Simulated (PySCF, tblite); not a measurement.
# C₄H₉BrO₂Si: geometry, infrared bands and NMR shifts

Wanted: the infrared bands and NMR shifts of C₄H₉BrO₂Si (`CCO[Si@@H](Br)CC=O`), by calculation.

Programs: tblite 0.8.0 and PySCF 2.14.0, with density-fitted response routines of our own. Each step states its level of theory. These are calculated values for one molecule in the gas phase, unless marked as measured. Atoms count from 0, in the outputs and in this text.

### 1 Starting geometry

17 atoms, charge 0, multiplicity 1; geometry from: force field or distance geometry start.

Bonds of the start (Å): C0–C1 1.49, C1–O2 1.40, O2–Si3 1.70, Si3–Br4 2.25, Si3–C5 1.85, C5–C6 1.48, C6–O7 1.24, C0–H8 1.12, C0–H9 1.14, C0–H10 1.10, C1–H11 1.11, C1–H12 1.11, Si3–H13 1.49, C5–H14 1.12, C5–H15 1.09, C6–H16 1.06.

### 2 Optimising the geometry with GFN2-xTB

The job: settings as JSON, then the geometry in Å.

```
{"job": {"kind": "relax", "xc": "GFN2-xTB", "basis": "xTB"}, "charge": 0, "multiplicity": 1}
C     -2.782700     0.401200     0.065600
C     -1.350100     0.101500    -0.202600
O     -0.972100    -1.205300     0.115600
Si     0.723100    -1.205100     0.236700
Br     1.575000    -3.066200    -0.696500
C      1.543200     0.257600    -0.553000
C      2.571400     0.750700     0.396700
O      3.390900    -0.069100     0.839000
H     -2.924900     1.480200    -0.200900
H     -2.986800     0.317000     1.181800
H     -3.513500    -0.236200    -0.455100
H     -0.738300     0.773300     0.432300
H     -1.100100     0.252700    -1.269400
H      1.070800    -1.282300     1.680900
H      0.843300     1.085800    -0.817700
H      1.974700    -0.092500    -1.494400
H      2.669400     1.748700     0.731000
```

Started as:

```console
$ OMP_NUM_THREADS=1 python probes_run.py task.json out
```

One launch serves the whole session: the jobs run in the order shown.

Output:

```text
step      E/eV     max force
  0    -738.36949    4.126
  1    -738.65213    4.326
  2    -738.78048    1.181
  3    -738.82183    0.620
  4    -738.86198    0.439
  5    -738.89060    0.544
  6    -738.93308    0.489
  7    -738.96221    0.334
  8    -738.98603    0.388
  9    -739.01201    0.448
 10    -739.04389    0.615
 11    -739.07719    0.603
 12    -739.11106    0.419
 13    -739.14338    0.464
 14    -739.17220    0.426
 15    -739.19819    0.402
 16    -739.21873    0.410
 17    -739.23514    0.366
 18    -739.25018    0.398
 19    -739.26352    0.326
 20    -739.27489    0.283
 21    -739.28478    0.306
 22    -739.29283    0.237
 23    -739.29902    0.205
 24    -739.30353    0.160
 25    -739.30699    0.164
 26    -739.31051    0.176
 27    -739.31425    0.155
 28    -739.31773    0.151
 29    -739.32069    0.127
 30    -739.32323    0.138
 31    -739.32574    0.128
 32    -739.32837    0.127
 33    -739.33074    0.094
 34    -739.33289    0.100
 35    -739.33533    0.126
 36    -739.33828    0.124
 37    -739.34152    0.123
 38    -739.34476    0.152
 39    -739.34816    0.179
 40    -739.35154    0.188
 41    -739.35506    0.130
 42    -739.35824    0.124
 43    -739.36086    0.097
 44    -739.36217    0.098
 45    -739.36362    0.108
 46    -739.36494    0.117
 47    -739.36656    0.093
 48    -739.36782    0.072
 49    -739.36893    0.071
 50    -739.36997    0.070
 51    -739.37115    0.072
 52    -739.37216    0.064
 53    -739.37289    0.058
 54    -739.37349    0.063
 55    -739.37433    0.079
 56    -739.37574    0.091
 57    -739.37780    0.109
 58    -739.38021    0.134
 59    -739.38277    0.117
 60    -739.38519    0.105
 61    -739.38731    0.107
 62    -739.38866    0.121
 63    -739.38992    0.085
 64    -739.39069    0.058
 65    -739.39145    0.052
 66    -739.39204    0.049
 67    -739.39253    0.052
 68    -739.39290    0.060
 69    -739.39334    0.066
 70    -739.39397    0.069
 71    -739.39488    0.080
 72    -739.39602    0.094
 73    -739.39711    0.081
 74    -739.39797    0.058
 75    -739.39861    0.055
 76    -739.39919    0.060
 77    -739.39967    0.057
 78    -739.40085    0.081
 79    -739.40225    0.110
 80    -739.40363    0.088
 81    -739.40467    0.088
 82    -739.40531    0.071
 83    -739.40591    0.060
 84    -739.40647    0.096
 85    -739.40685    0.119
 86    -739.40764    0.064
 87    -739.40813    0.056
 88    -739.40905    0.077
 89    -739.41014    0.096
 90    -739.41143    0.086
 91    -739.41248    0.065
 92    -739.41270    0.113
 93    -739.41350    0.084
 94    -739.41396    0.049
 95    -739.41493    0.062
 96    -739.41573    0.099
 97    -739.41627    0.080
 98    -739.41712    0.096
 99    -739.41891    0.093
100    -739.42145    0.153
101    -739.42532    0.233
102    -739.42540    0.194
103    -739.43014    0.295
104    -739.43311    0.155
105    -739.43700    0.222
106    -739.43906    0.349
107    -739.44885    0.262
108    -739.45674    0.217
109    -739.47021    0.335
110    -739.47731    0.328
111    -739.48483    0.410
112    -739.49420    0.221
113    -739.48412    1.213
114    -739.50728    0.201
115    -739.51297    0.187
116    -739.52129    0.612
117    -739.52824    0.257
118    -739.53258    0.146
119    -739.53855    0.281
120    -739.54270    0.196
121    -739.54764    0.236
122    -739.55045    0.166
123    -739.55302    0.212
124    -739.55562    0.108
125    -739.55697    0.103
126    -739.55797    0.085
127    -739.55918    0.066
128    -739.56015    0.068
129    -739.56068    0.098
130    -739.56109    0.037
131    -739.56140    0.048
132    -739.56164    0.039
133    -739.56191    0.045
134    -739.56229    0.056
135    -739.56264    0.052
136    -739.56301    0.048
137    -739.56332    0.041
138    -739.56358    0.035
139    -739.56383    0.039
140    -739.56406    0.037
141    -739.56428    0.026
142    -739.56449    0.038
143    -739.56471    0.048
144    -739.56492    0.049
145    -739.56512    0.043
146    -739.56530    0.033
147    -739.56547    0.038
148    -739.56566    0.036
149    -739.56587    0.046
150    -739.56612    0.046
151    -739.56637    0.038
152    -739.56659    0.030
153    -739.56675    0.026
154    -739.56687    0.022
155    -739.56695    0.016
156    -739.56701    0.016
157    -739.56706    0.016
158    -739.56712    0.019
159    -739.56717    0.018
160    -739.56722    0.015
161    -739.56727    0.017
162    -739.56732    0.020
163    -739.56736    0.020
164    -739.56740    0.014
165    -739.56745    0.017
166    -739.56751    0.022
167    -739.56759    0.025
168    -739.56767    0.025
169    -739.56776    0.024
170    -739.56788    0.024
171    -739.56803    0.030
172    -739.56815    0.031
173    -739.56823    0.024
174    -739.56826    0.017
175    -739.56829    0.012
176    -739.56833    0.009
```

Along the way: (not every step is listed)

| step | energy from step 0 (eV) | largest force (eV/Å) |
| --- | --- | --- |
| 0 | 0.0000 | 4.1262 |
| 1 | -0.2826 | 4.3264 |
| 2 | -0.4110 | 1.1814 |
| 3 | -0.4523 | 0.6204 |
| 4 | -0.4925 | 0.4389 |
| 5 | -0.5211 | 0.5436 |
| 6 | -0.5636 | 0.4891 |
| 7 | -0.5927 | 0.3336 |
| 8 | -0.6165 | 0.3877 |
| 24 | -0.9340 | 0.1605 |
| 40 | -0.9820 | 0.1882 |
| 56 | -1.0062 | 0.0914 |
| 72 | -1.0265 | 0.0938 |
| 88 | -1.0396 | 0.0766 |
| 104 | -1.0636 | 0.1551 |
| 120 | -1.1732 | 0.1956 |
| 136 | -1.1935 | 0.0479 |
| 152 | -1.1971 | 0.0300 |
| 168 | -1.1982 | 0.0251 |
| 171 | -1.1985 | 0.0305 |
| 172 | -1.1987 | 0.0308 |
| 173 | -1.1987 | 0.0237 |
| 174 | -1.1988 | 0.0168 |
| 175 | -1.1988 | 0.0117 |
| 176 | -1.1988 | 0.0094 |

Close pairs (by a distance rule), those that changed most:

| bond | before (Å) | after (Å) | change (Å) |
| --- | --- | --- | --- |
| O2–Si3 | 1.700 | 1.599 | -0.100 |
| C6–H16 | 1.057 | 1.108 | +0.051 |
| C0–H9 | 1.138 | 1.088 | -0.050 |
| Si3–C5 | 1.854 | 1.901 | +0.047 |
| C6–O7 | 1.241 | 1.202 | -0.038 |
| Si3–H13 | 1.487 | 1.452 | -0.035 |
| C0–H8 | 1.120 | 1.086 | -0.034 |
| Si3–Br4 | 2.250 | 2.219 | -0.031 |

The next job starts from the end point, and lists it.

### 3 Vibrational analysis with GFN2-xTB

The job: settings as JSON, then the geometry in Å.

```
{"job": {"kind": "ir", "xc": "GFN2-xTB", "basis": "xTB"}, "charge": 0, "multiplicity": 1}
C     -2.616643    -0.153773     0.298957
C     -1.667531     0.927871    -0.182209
O     -0.329021     0.508757    -0.300201
Si     0.523869    -0.799287     0.045868
Br    -0.134346    -2.518854    -1.192494
C      2.282640    -0.347065    -0.515335
C      2.735887     0.755379     0.358619
O      3.257245     0.615382     1.432806
H     -3.618458     0.258844     0.379200
H     -2.310788    -0.521264     1.275938
H     -2.638631    -0.986540    -0.399619
H     -1.672589     1.776576     0.510968
H     -1.972645     1.282931    -1.172098
H      0.444572    -1.271494     1.416903
H      2.294275    -0.054424    -1.563017
H      2.907394    -1.226749    -0.369996
H      2.507774     1.765740    -0.034201
```

Output:

```text
mode    cm-1     km/mol
  1     -44.9      0.53
  2      34.6      7.45
  3      59.8      7.53
  4      80.8     13.82
  5     109.7      0.61
  6     116.5      1.40
  7     185.2     13.15
  8     202.1     21.62
  9     245.5      8.65
 10     267.1      4.06
 11     427.7     28.96
 12     453.2      7.53
 13     503.1     18.31
 14     661.2     72.47
 15     695.7    140.96
 16     713.2    235.23
 17     751.8     57.19
 18     825.0      2.00
 19     841.0     69.71
 20     923.0     14.34
 21     988.8     27.82
 22    1027.0     71.45
 23    1101.4     10.72
 24    1136.9    121.17
 25    1138.0     50.52
 26    1168.2    161.75
 27    1185.3    275.20
 28    1252.0      0.31
 29    1336.5      4.27
 30    1386.5     33.73
 31    1407.0     12.10
 32    1440.8      2.82
 33    1471.5      1.30
 34    1484.7      9.40
 35    1492.5     11.33
 36    1766.0    387.47
 37    2351.8    196.93
 38    2758.2    124.87
 39    2923.4     31.63
 40    2944.0     25.28
 41    3004.2     22.34
 42    3009.7     21.38
 43    3038.0     24.93
 44    3048.4     22.99
 45    3052.9     13.81
```

The strongest bands and the atoms that carry them (share of the mass-weighted mode):

| cm⁻¹ | km/mol | atoms |
| --- | --- | --- |
| 696 | 141.0 | H13 90 % |
| 713 | 235.2 | Si3 34 %, C5 21 %, H13 16 % |
| 1137 | 121.2 | H14 18 %, H15 14 %, C6 14 %, C5 11 % |
| 1168 | 161.8 | H15 50 %, C5 18 %, H14 15 % |
| 1185 | 275.2 | O2 47 %, C1 32 % |
| 1766 | 387.5 | C6 60 %, O7 38 % |
| 2352 | 196.9 | H13 97 % |
| 2758 | 124.9 | H16 94 % |

### 4 Nuclear shieldings: PBE0/pcSseg-1

Same as in step 3 but for these lines:

```diff
@@ -1,2 +1,2 @@
-{"job": {"kind": "ir", "xc": "GFN2-xTB", "basis": "xTB"}, "charge": 0, "multiplicity": 1}
+{"job": {"kind": "nmr", "xc": "PBE0", "basis": "pcSseg-1"}, "charge": 0, "multiplicity": 1}
 C     -2.616643    -0.153773     0.298957
```

Level: GIAO PBE0/pcSseg-1 NMR shielding, non-relativistic, gas phase.

Output:

```text
coarse grid: 67072 points
cycle   1  E = -3170.7302698072  dE = -1.266e-01  |g| = 1.200e+00  |ddm| = 3.742e+00
cycle   2  E = -3170.2515055671  dE =  4.788e-01  |g| = 1.889e+00  |ddm| = 2.413e+00
cycle   3  E = -3170.9051744462  dE = -6.537e-01  |g| = 3.676e-01  |ddm| = 1.961e+00
cycle   4  E = -3170.9269680969  dE = -2.179e-02  |g| = 1.379e-01  |ddm| = 2.988e-01
cycle   5  E = -3170.9302317982  dE = -3.264e-03  |g| = 4.253e-02  |ddm| = 1.228e-01
cycle   6  E = -3170.9305259285  dE = -2.941e-04  |g| = 1.161e-02  |ddm| = 3.803e-02
cycle   7  E = -3170.9305552751  dE = -2.935e-05  |g| = 2.008e-03  |ddm| = 1.014e-02
cycle   8  E = -3170.9305560279  dE = -7.528e-07  |g| = 5.287e-04  |ddm| = 2.056e-03
final grid: 140600 points
cycle   9  E = -3170.9305681869  dE =  3.116e-08  |g| = 8.173e-04  |ddm| = 1.618e-03
cycle  10  E = -3170.9305679026  dE =  2.843e-07  |g| = 1.500e-03  |ddm| = 1.450e-03
cycle  11  E = -3170.9305683112  dE = -4.085e-07  |g| = 1.578e-04  |ddm| = 9.817e-04
cycle  12  E = -3170.9305683170  dE = -5.846e-09  |g| = 1.610e-05  |ddm| = 1.453e-04
cycle  13  E = -3170.9305683171  dE = -4.547e-11  |g| = 3.911e-06  |ddm| = 1.456e-05
converged SCF energy = -3170.9305683171

GIAO shielding tensors (ppm)
atom      isotropic    diamagn.    paramagn.     s11        s22        s33       span
  0 C      167.923     251.012     -83.089    151.199    171.670    180.899     29.700
  1 C      120.948     240.239    -119.291     89.428    104.192    169.223     79.796
  2 O      264.830     401.525    -136.695    222.051    269.714    302.727     80.676
  3 Si     358.106     881.228    -523.122    329.843    348.781    395.694     65.852
  4 Br    2464.433    3127.807    -663.375   2132.261   2468.077   2792.961    660.700
  5 C      139.687     258.301    -118.614    101.987    141.093    175.982     73.996
  6 C      -15.562     250.541    -266.103   -109.807    -38.270    101.392    211.199
  7 O     -369.590     396.896    -766.486  -1013.924   -444.907    350.061   1363.985
  8 H       30.646      27.372       3.274     26.426     27.268     38.242     11.816
  9 H       30.254      31.136      -0.882     26.870     29.354     34.539      7.668
 10 H       29.473      30.665      -1.192     23.909     30.354     34.157     10.248
 11 H       27.326      29.457      -2.131     21.748     26.936     33.294     11.546
 12 H       27.195      29.065      -1.870     22.191     26.571     32.822     10.632
 13 H       25.865      30.860      -4.995     22.746     23.539     31.310      8.565
 14 H       28.727      31.878      -3.151     26.962     27.264     31.955      4.994
 15 H       29.530      29.881      -0.351     26.001     29.462     33.128      7.127
 16 H       21.709      29.519      -7.810     18.998     20.187     25.942      6.944
```

It took 2.6 min on 1 thread of Intel Xeon at 2.50GHz, shared host; peak memory 1 GiB.

The references, computed at this level on geometries of the same kind, shield at (ppm): 1H TMS 31.72, 13C TMS 186.9, 29Si TMS 349.2, 17O H2O 336.1, 79Br HBr 2622. Their shielding less the atom's gives the shift. The references are single molecules in the gas phase, so shifts against H2O, NH3, PH3, H3PO4 or CFCl3 are not on the usual liquid scales and can be off by tens of ppm. Atoms listed in one row are averaged.

| atoms | environment | σ (ppm) | δ (ppm) | δ scaled to CDCl3 |
| --- | --- | --- | --- | --- |
| C6 | aldehyde carbonyl carbon | -15.6 | 202.5 | 195.7 |
| C1 | sp3 CH2 bonded to O | 120.9 | 66.0 | 62.5 |
| C5 | sp3 CH2 bonded to Si, α to a carbonyl | 139.7 | 47.2 | 44.2 |
| C0 | methyl carbon | 167.9 | 19.0 | 16.6 |
| H16 | hydrogen on an aldehyde carbonyl carbon | 21.71 | 10.01 | 9.54 |
| H13 | hydrogen on a silicon bonded to C, Br, O | 25.86 | 5.85 | – |
| H12 | hydrogen on an sp3 CH2 bonded to O | 27.19 | 4.52 | 4.37 |
| H11 | hydrogen on an sp3 CH2 bonded to O | 27.33 | 4.39 | 4.25 |
| H14 | hydrogen on an sp3 CH2 bonded to Si, α to a carbonyl | 28.73 | 2.99 | 2.92 |
| H15 | hydrogen on an sp3 CH2 bonded to Si, α to a carbonyl | 29.53 | 2.19 | 2.17 |
| H8, H9, H10 | hydrogen on a methyl carbon | 30.12 | 1.59 | 1.61 |
| O7 | aldehyde oxygen | -369.6 | 705.7 | – |
| O2 | oxygen bonded to C, Si | 264.8 | 71.2 | – |
| Si3 | silicon bonded to C, Br, O, H | 358.1 | -8.9 | – |
| Br4 | bromine bonded to Si | 2464 | 158 | – |

The scaled column applies a straight-line fit of computed shieldings to shifts measured in CDCl3, with any fitted terms for Cl, Br or S neighbours (root-mean-square error 0.16 ppm for H, 1.9 ppm for C).

The run also stored atomic charges by several schemes (e):

| atoms | Mulliken | IAO | Hirshfeld | ESP fit |
| --- | --- | --- | --- | --- |
| C0 | -0.37 | -0.44 | -0.12 | -0.23 |
| C1 | 0.08 | -0.04 | 0.02 | 0.29 |
| O2 | -0.64 | -0.64 | -0.22 | -0.34 |
| Si3 | 1.02 | 1.10 | 0.41 | 0.37 |
| Br4 | -0.40 | -0.29 | -0.12 | -0.17 |
| C5 | -0.54 | -0.61 | -0.17 | -0.57 |
| C6 | 0.20 | 0.27 | 0.12 | 0.58 |
| O7 | -0.36 | -0.40 | -0.24 | -0.47 |

Mayer bond orders: C0–C1 1.08, C1–O2 0.83, O2–Si3 1.04, Si3–Br4 0.88, Si3–C5 0.86, C5–C6 1.01, C6–O7 1.99.

### 5 Results

| quantity | value |
| --- | --- |
| strongest single infrared mode (GFN2-xTB) | 1766 cm⁻¹, 387 km/mol |
| zero-point energy (GFN2-xTB) | 78.6 kcal/mol |
| 13C shifts against TMS (PBE0/pcSseg-1) | 202.5, 66.0, 47.2, 19.0 ppm |
| 1H shifts against TMS (PBE0/pcSseg-1, means over atoms taken as alike) | 10.01, 5.85, 4.52, 4.39, 2.99, 2.19, 1.59 ppm |
| 17O shifts against H2O (PBE0/pcSseg-1) | 705.7, 71.2 ppm |
| 29Si shifts against TMS (PBE0/pcSseg-1) | -8.9 ppm |
| 79Br shifts against HBr (PBE0/pcSseg-1) | 158 ppm |

**Reading.** Over 176 steps the energy fell by 1.199 eV; of the close pairs, O2–Si3 changed most, 1.700 to 1.599 Å. The lowest mode is imaginary (45i cm⁻¹), so the xTB geometry is not a minimum. The strongest single mode, at 1766 cm⁻¹, moves mainly C6 and O7. GFN2-xTB is a fitted tight-binding method: band positions and strengths are rough. Its intensities can rank the bands wrongly. The most deshielded carbon is C6 (aldehyde carbonyl carbon), at 202.5 ppm: low-lying n→π* states of the double bond to the heteroatom give a large paramagnetic term (-266 ppm). H16 (hydrogen on an aldehyde carbonyl carbon) lies farthest downfield among hydrogen, at 10.01 ppm; the formyl region, downfield of aromatic protons. At PBE0/pcSseg-1: The largest span, 1364 ppm, is at O7, where the paramagnetic term is -766 ppm. Spin-orbit coupling is left out, which matters for shieldings and couplings at and beside the heavy atoms.
